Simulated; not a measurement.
# GeN2H4 (SMILES [NH2][Ge][NH2]) at B3LYP/6-31G(d) (spherical functions)

What is the vertical ionisation energy of GeN2H4 at B3LYP/6-31G* (spherical functions)? 

The results are computed with an electronic-structure code.

43 further runs of the same task are left out: 43 set aside as unsound or not needed. Runs told in other sessions of the task aren't counted.

### 1 The molecule

GeN2H4: 7 atoms, total charge 0, spin state singlet. SMILES: `[NH2][Ge][NH2]`. The shape is that of a PBE0-D4/def2-TZVP optimisation. This is one conformer, not always the lowest.

Bond lengths: N1–Ge2 1.827 Å, Ge2–N3 1.827 Å, N1–H4 1.006 Å, N1–H5 1.008 Å, N3–H6 1.008 Å, N3–H7 1.006 Å. Angles: N1–Ge2–N3 97.3°, Ge2–N1–H4 120.9°, Ge2–N1–H5 126.9°, Ge2–N3–H6 126.9°, Ge2–N3–H7 120.9°, H4–N1–H5 112.3°, H6–N3–H7 112.3°.

### 2 The energy at B3LYP/6-31G(d) (spherical functions)

molecule.yaml reads:

```yaml
crystal:
  periodic: [false, false, false]
  atoms:
    - {symbol: N, position_ang: [-1.179700, 0.092100, -0.683900]}
    - {symbol: Ge, position_ang: [-0.069700, -1.237600, -0.102500]}
    - {symbol: N, position_ang: [1.194700, -0.165000, 0.665000]}
    - {symbol: H, position_ang: [-2.029900, -0.124000, -1.176400]}
    - {symbol: H, position_ang: [-1.047800, 1.084700, -0.566600]}
    - {symbol: H, position_ang: [1.191600, 0.842500, 0.702200]}
    - {symbol: H, position_ang: [2.002000, -0.560700, 1.116500]}
basis:
  gaussian: {orbitals: 6-31G_st_-spherical.json}
output: {orbitals: {seedname: orbitals}}
accuracy: high
hamiltonian: {xc: {name: B3LYP}}
total_charge: 0
```

The basis set 6-31G* is read from a file made from the Basis Set Exchange's data (not shown).

Launch:

```sh
dft run molecule.yaml --threads 1 --pin off --max-ram 3480MiB --events-out events.jsonl --progress --plain --runs-dir runs
```

Log:

```text
Warning: RAYON_NUM_THREADS=1 ignored (pool sized by the plan → 1); use --threads N
Functional definition: B3LYP
  name "B3LYP"
  parameter a0 = 0.2
  parameter ax = 0.72
  parameter ac = 0.81
  exchange = (1 - a0 - ax)*slater_x + ax*b88_x + a0*exact_x
  correlation = (1 - ac)*vwn_rpa_c + ac*lyp_c
1485 factors; integrals over basis functions are off by at most 4.0e-9 eV
mean field evaluation 1: about -59544.8624 eV, gradient 7.9e1 eV
mean field evaluation 2: about -59516.7851 eV, gradient 1.3e2 eV
mean field evaluation 4: about -59557.1496 eV, gradient 4.3e0 eV
mean field evaluation 8: about -59557.3123 eV, gradient 7.9e-2 eV
mean field evaluation 16: about -59557.3123 eV, gradient 1.1e-5 eV
mean field -59557.31231255 eV, -2188.6908580901 hartree, gradient 2.6e-8 eV, S^2 0.000000; 0 other end points of the search recorded, 0 dependent functions left out
reference -59557.31234499 eV, -2188.6908592822 hartree; 25, 25 occupied and 43, 43 virtual orbitals, 1485 factors
Total energy: -59557.31234499 eV, -2188.6908592822 hartree
```

It took 4.2 s on 1 thread of Intel Xeon Platinum 8488C (Sapphire Rapids), shared host; peak memory 0.22 GiB.

### 3 The doublet cation at the same level

molecule.yaml reads:

```yaml
crystal:
  periodic: [false, false, false]
  atoms:
    - {symbol: N, position_ang: [-1.179700, 0.092100, -0.683900]}
    - {symbol: Ge, position_ang: [-0.069700, -1.237600, -0.102500]}
    - {symbol: "N", position_ang: [1.194700, -0.165000, 0.665000]}
    - {symbol: H, position_ang: [-2.029900, -0.124000, -1.176400]}
    - {symbol: H, position_ang: [-1.047800, 1.084700, -0.566600]}
    - {symbol: H, position_ang: [1.191600, 0.842500, 0.702200]}
    - {symbol: H, position_ang: [2.002000, -0.560700, 1.116500]}
basis:
  gaussian:
    orbitals: 6-31G_st_-spherical.json
total_charge: 1
magnetization:
  spin_polarized: true
  initial_magnetization: 1
hamiltonian:
  xc: {name: B3LYP}
accuracy: high
output: {orbitals: {seedname: orbitals}}
```

The basis set 6-31G* is read from a file made from the Basis Set Exchange's data (not shown).

Launch:

```sh
dft run molecule.yaml --threads 1 --pin off --max-ram 3480MiB --events-out events.jsonl --progress --plain --runs-dir runs
```

Log, shortened:

```text
Warning: RAYON_NUM_THREADS=1 ignored (pool sized by the plan → 1); use --threads N
[... 7 set-up lines as earlier in the session ...]
1486 factors; integrals over basis functions are off by at most 4.0e-9 eV
mean field evaluation 1: about -59522.2295 eV, gradient 7.8e1 eV
mean field evaluation 2: about -59428.9978 eV, gradient 1.3e2 eV
mean field evaluation 4: about -59546.0419 eV, gradient 2.0e1 eV
mean field evaluation 8: about -59548.4197 eV, gradient 6.9e-1 eV
mean field evaluation 16: about -59548.5491 eV, gradient 1.2e-2 eV
mean field evaluation 32: about -59548.5508 eV, gradient 2.0e-8 eV
mean field -59548.55082201 eV, -2188.3688792514 hartree, gradient 2.0e-8 eV, S^2 0.782225; 3 other end points of the search recorded, 0 dependent functions left out
reference -59548.55085418 eV, -2188.3688804336 hartree; 25, 24 occupied and 43, 44 virtual orbitals, 1486 factors
Total energy: -59548.55085418 eV, -2188.3688804336 hartree
```

Run time: 19 s. Hardware: 1 thread of Intel Xeon Platinum 8488C (Sapphire Rapids), shared host; peak memory 0.32 GiB.

### 4 What came out

Level: B3LYP/6-31G* (spherical functions).

| quantity | value |
| --- | --- |
| singlet GeN2H4: total energy | -2188.69086 Eh |
| singlet GeN2H4: HOMO energy | -6.30 eV |
| singlet GeN2H4: LUMO energy | -0.53 eV |
| singlet GeN2H4: HOMO–LUMO gap | 5.78 eV |
| doublet cation: total energy | -2188.36888 Eh |
| doublet cation: HOMO energy (highest over α and β) | -12.75 eV |
| doublet cation: LUMO energy (lowest over α and β) | -11.24 eV |
| doublet cation: ⟨S²⟩ | 0.782 |
| vertical ionisation energy (to the doublet cation) | 8.761 eV |

The vertical ionisation energy comes to 8.76 eV (202 kcal/mol). −ε(HOMO) before ionisation, 6.30 eV, is 2.46 eV below this ionisation energy.
